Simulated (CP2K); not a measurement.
**PM6 run of CH7NSSn (SMILES C[S][SnH2][NH2])**

What is the vertical ionisation energy of CH7NSSn at PM6? 

The results are computed with CP2K 2026.2.

2 further runs of the same task are left out: 2 set aside as unsound or not needed.

## Step 1: Starting point

CH7NSSn: 11 atoms, total charge 0, spin state singlet. As SMILES, `C[S][SnH2][NH2]`. Geometry: a GFN2-xTB relaxation, a rough one for these elements and not checked as a minimum. This is one conformer, not always the lowest.

Bond lengths: C1–S2 1.818 Å, S2–Sn3 2.429 Å, Sn3–N4 2.017 Å, C1–H5 1.086 Å, C1–H6 1.085 Å, C1–H7 1.084 Å, Sn3–H8 1.690 Å, Sn3–H9 1.674 Å, N4–H10 1.012 Å, N4–H11 1.011 Å. Some angles: C1–S2–Sn3 101.3°, S2–Sn3–N4 114.0°, S2–C1–H5 110.3°, S2–C1–H6 110.4°, S2–C1–H7 105.8°, S2–Sn3–H8 112.3°, S2–Sn3–H9 108.9°, N4–Sn3–H8 104.1°, N4–Sn3–H9 105.8°, Sn3–N4–H10 114.8°.

## Step 2: Energy and gradient at PM6

Contents of molecule.xyz:

```xyz
11

C     -1.084560     1.570440    -0.719870
S      0.249940     1.711130     0.506110
Sn     0.526800    -0.607840     1.174470
N      1.115910    -1.828270    -0.318950
H     -0.735320     1.034850    -1.597100
H     -1.947920     1.077210    -0.285120
H     -1.343930     2.587410    -0.992820
H     -0.917810    -1.293700     1.720390
H      1.727770    -0.697470     2.336510
H      1.975420    -1.554130    -0.777850
H      0.433700    -1.999640    -1.045770
```

Contents of run.inp:

```
&GLOBAL
    PROJECT run
    RUN_TYPE ENERGY_FORCE
    PRINT_LEVEL MEDIUM
&END GLOBAL

&FORCE_EVAL
    METHOD Quickstep
    &DFT
        ! Quickstep
        &QS
            METHOD PM6
            EPS_DEFAULT 1.0E-10
            &SE
                &COULOMB
                    CUTOFF [angstrom] 50
                    RC_RANGE [angstrom] 0
                &END COULOMB
                &EXCHANGE
                    CUTOFF [angstrom] 50
                    RC_RANGE [angstrom] 0
                &END EXCHANGE
            &END SE
        &END QS
        ! cluster boundary conditions
        &POISSON
            PERIODIC NONE
            POISSON_SOLVER ANALYTIC
        &END POISSON
        ! SCF settings
        &SCF
            SCF_GUESS ATOMIC
            EPS_SCF 1.0E-06
            MAX_SCF 80
            ADDED_MOS 2
            &DIAGONALIZATION
                ALGORITHM STANDARD
            &END DIAGONALIZATION
            &MIXING
                METHOD DIRECT_P_MIXING
                ALPHA 0.4
            &END MIXING
        &END SCF
        &PRINT
            &MOMENTS
                PERIODIC F
                REFERENCE COM
                MAX_MOMENT 1
            &END MOMENTS
            &MO ON
                ENERGIES T
                OCCUPATION_NUMBERS T
                NDIGITS 6
                &EACH
                    QS_SCF 0
                &END EACH
                ADD_LAST NUMERIC
            &END MO
            &HIRSHFELD OFF
            &END HIRSHFELD
        &END PRINT
    &END DFT
    &SUBSYS
        ! box in angstrom
        &CELL
            ABC 19.9 20.6 19.9
            PERIODIC NONE
        &END CELL
        &TOPOLOGY
            COORD_FILE_NAME molecule.xyz
            COORD_FILE_FORMAT XYZ
            &CENTER_COORDINATES
            &END CENTER_COORDINATES
        &END TOPOLOGY
    &END SUBSYS
    ! extra output
    &PRINT
        &FORCES ON
        &END FORCES
    &END PRINT
&END FORCE_EVAL
```

Launch:

```sh
$ OMP_NUM_THREADS=1 cp2k.psmp -i run.inp -o run.out
```

Log:

```text
CP2K| version string:                                       CP2K version 2026.2
[...]
 GLOBAL| Method name                                                        CP2K
[...]
 GLOBAL| Run type                                                   ENERGY_FORCE
[...]
                             - Atoms:                                         11
[...]
                             - Spherical basis functions:                     28
[...]
 Number of electrons:                                                         26
[...]
     1 P_Mix/Diag. 0.40E+00    0.0     0.78900660       -17.5242463756 -1.75E+01
[...]
    21 DIIS/Diag.  0.22E-06    0.0     0.00000067       -23.7070982968 -2.54E-12
  *** SCF run converged in    21 steps ***
  Core-core repulsion energy [eV]:                           1444.31123347410539
  Core Hamiltonian energy [eV]:                             -1011.18400189957981
  Two-electron integral energy [eV]:                        -2156.46036690584424
  Electronic energy [eV]:                                   -2089.41418535250205
  Total energy [eV]:                                         -645.10295187839665
  Atomic reference energy [eV]:                               646.10055710904771
  Heat of formation [kcal/mol]:                                23.00532496148870
[...]
 SE_DIPOLE| Moment [Debye]          1.21026313       1.01903830       0.56982953
 SE_DIPOLE| Derivative [a.u.]       0.00000000       0.00000000       0.00000000
 ENERGY| Total FORCE_EVAL ( QS ) energy [hartree]            -23.707098296765579
 FORCES| Atomic forces [hartree/bohr]
 FORCES|   Atom     x               y               z               |f|
 FORCES|      1  6.54711253E-03 -1.20629776E-03  6.26336192E-03   9.14054371E-03
 FORCES|      2  2.25251740E-03  1.18527534E-03 -8.63809236E-04   2.68791344E-03
 FORCES|      3 -8.16729901E-04 -2.19051586E-02  6.64783399E-04   2.19304573E-02
 FORCES|      4 -3.57759562E-03  1.41626420E-02  5.97384217E-03   1.57818379E-02
 FORCES|      5 -7.77855054E-04 -1.37388685E-03 -4.53051309E-03   4.79772576E-03
 FORCES|      6 -5.16021392E-03 -1.10902614E-03 -6.64340712E-04   5.31968939E-03
 FORCES|      7 -4.36018383E-03  5.75616193E-03 -4.23286768E-03   8.37029104E-03
 FORCES|      8 -3.49566883E-03  3.74410696E-03 -2.97577785E-03   5.92395909E-03
 FORCES|      9  7.78738310E-03  4.08643483E-03  2.93828312E-03   9.27231324E-03
 FORCES|     10  1.29131863E-04 -2.59734100E-03 -1.82981148E-03   3.17979014E-03
 FORCES|     11  1.47210227E-03 -7.42910721E-04 -7.43150564E-04   1.80866641E-03
 FORCES| Sum    -3.43475248E-16  1.27675648E-15  3.74700271E-16
 FORCES| Total atomic force                                       1.37422074E-15
[...]
```

Run time: 1.5 s. Hardware: 1 thread of Intel Xeon Platinum 8259CL at 2.50GHz (Skylake/Cascade Lake), shared host; peak memory 0.19 GiB.

## Step 3: The doublet cation, same level

molecule.xyz is that of step 2.

Contents of job.inp:

```
&FORCE_EVAL
  METHOD QUICKSTEP
  &DFT
    CHARGE 1
    MULTIPLICITY 2
    UNRESTRICTED_KOHN_SHAM T
    &QS
      METHOD PM6
      EPS_DEFAULT 1.0E-10
      &SE
        &COULOMB
          CUTOFF [angstrom] 50
          RC_RANGE [angstrom] 0
        &END
        &EXCHANGE
          CUTOFF [angstrom] 50
          RC_RANGE [angstrom] 0
        &END
      &END
    &END
    &POISSON
      PERIODIC NONE
      POISSON_SOLVER ANALYTIC
    &END
    &SCF
      SCF_GUESS ATOMIC
      EPS_SCF 1.0E-06
      MAX_SCF 100
      ADDED_MOS 4
      &DIAGONALIZATION
        ALGORITHM STANDARD
      &END
      &MIXING
        METHOD DIRECT_P_MIXING
        ALPHA 0.4
      &END
    &END
    &PRINT
      &MOMENTS
        PERIODIC F
        REFERENCE COM
        MAX_MOMENT 1
      &END
      &MO ON
        ENERGIES T
        OCCUPATION_NUMBERS T
        NDIGITS 6
        &EACH
          QS_SCF 0
        &END
        ADD_LAST NUMERIC
      &END
      &HIRSHFELD OFF
      &END
    &END
  &END
  &SUBSYS
    # vacuum box
    &CELL
      ABC [angstrom] 19.9 20.6 19.9
      PERIODIC NONE
    &END
    &TOPOLOGY
      COORD_FILE_NAME molecule.xyz
      COORD_FILE_FORMAT XYZ
      &CENTER_COORDINATES
      &END
    &END
  &END
  # extra output
  &PRINT
    &FORCES ON
    &END
  &END
&END

&GLOBAL
  PROJECT_NAME job
  RUN_TYPE ENERGY_FORCE
  PRINT_LEVEL MEDIUM
&END
```

Launch:

```sh
$ OMP_NUM_THREADS=1 cp2k.psmp -i job.inp -o job.out
```

Log:

```text
CP2K| version string:                                       CP2K version 2026.2
[...]
 GLOBAL| Method name                                                        CP2K
[...]
 GLOBAL| Run type                                                   ENERGY_FORCE
[...]
                             - Atoms:                                         11
[...]
                             - Spherical basis functions:                     28
[...]
 Number of electrons:                                                         13
[...]
     1 P_Mix/Diag. 0.40E+00    0.0     0.38623653       -17.1993386105 -1.72E+01
[...]
    38 DIIS/Diag.  0.11E-06    0.0     0.00000098       -23.3970312629 -1.50E-12
  *** SCF run converged in    38 steps ***
  Core-core repulsion energy [eV]:                           1444.31123347410539
  Core Hamiltonian energy [eV]:                              -979.89679522377787
  Two-electron integral energy [eV]:                        -2202.16007409679924
  Electronic energy [eV]:                                   -2080.97683227217749
  Total energy [eV]:                                         -636.66559879807210
  Atomic reference energy [eV]:                               646.10055710904771
  Heat of formation [kcal/mol]:                               217.57532466067877
[...]
 SE_DIPOLE| Moment [Debye]          2.00072621      -4.86868566       2.22869486
 SE_DIPOLE| Derivative [a.u.]       0.00000000       0.00000000       0.00000000
 ENERGY| Total FORCE_EVAL ( QS ) energy [hartree]            -23.397031262880716
 FORCES| Atomic forces [hartree/bohr]
 FORCES|   Atom     x               y               z               |f|
 FORCES|      1  3.07366959E-02  5.13597155E-03  2.84193081E-02   4.21755824E-02
 FORCES|      2 -1.64223796E-02  1.85495171E-02 -2.01610211E-02   3.19412885E-02
 FORCES|      3  7.82825767E-03 -6.07615587E-02  3.46823863E-03   6.13618555E-02
 FORCES|      4 -8.90695168E-03  3.23524214E-02  1.08598861E-02   3.52696766E-02
 FORCES|      5 -1.42639374E-03 -3.89758922E-03 -9.57376572E-03   1.04346917E-02
 FORCES|      6 -1.01551361E-02 -3.80789983E-03 -9.45109055E-04   1.08866947E-02
 FORCES|      7 -8.58869307E-03  9.72761155E-03 -8.64723598E-03   1.55938053E-02
 FORCES|      8 -7.09506702E-03  6.77161943E-03 -3.13868328E-03   1.02978706E-02
 FORCES|      9  9.88053178E-03  8.15124242E-03  3.70137818E-03   1.33329615E-02
 FORCES|     10  3.69835199E-03 -6.64291364E-03 -2.14419914E-03   7.89960119E-03
 FORCES|     11  4.50783922E-04 -5.57842214E-03 -1.83879675E-03   5.89093993E-03
 FORCES| Sum     2.28983499E-16  2.01227923E-16 -2.01227923E-16
 FORCES| Total atomic force                                       3.65265379E-16
[...]
```

Run time: 1.6 s. Hardware: 1 thread of Intel Xeon Platinum 8259CL at 2.50GHz (Skylake/Cascade Lake), shared host; peak memory 0.18 GiB.

## Step 4: Outcome

Level: PM6.

```
                                                  quantity           value
                             singlet CH7NSSn: total energy    -23.70710 Eh
                            singlet CH7NSSn: dipole moment          1.68 D
                              singlet CH7NSSn: HOMO energy        -8.86 eV
                              singlet CH7NSSn: LUMO energy        -0.02 eV
                            singlet CH7NSSn: HOMO–LUMO gap         8.84 eV
singlet CH7NSSn: heat of formation at this unrelaxed shape   23.0 kcal/mol
                 singlet CH7NSSn: largest force on an atom      1.128 eV/Å
                              doublet cation: total energy    -23.39703 Eh
        doublet cation: HOMO energy (highest over α and β)       -13.81 eV
         doublet cation: LUMO energy (lowest over α and β)        -7.96 eV
 doublet cation: heat of formation at this unrelaxed shape  217.6 kcal/mol
                  doublet cation: largest force on an atom      3.155 eV/Å
        vertical ionisation energy (to the doublet cation)        8.437 eV
```

**Reading.** The vertical ionisation energy comes to 8.44 eV (814 kJ/mol). The largest force (singlet CH7NSSn) is 1.13 eV/Å: the shape isn't a stationary point for this species at this level.
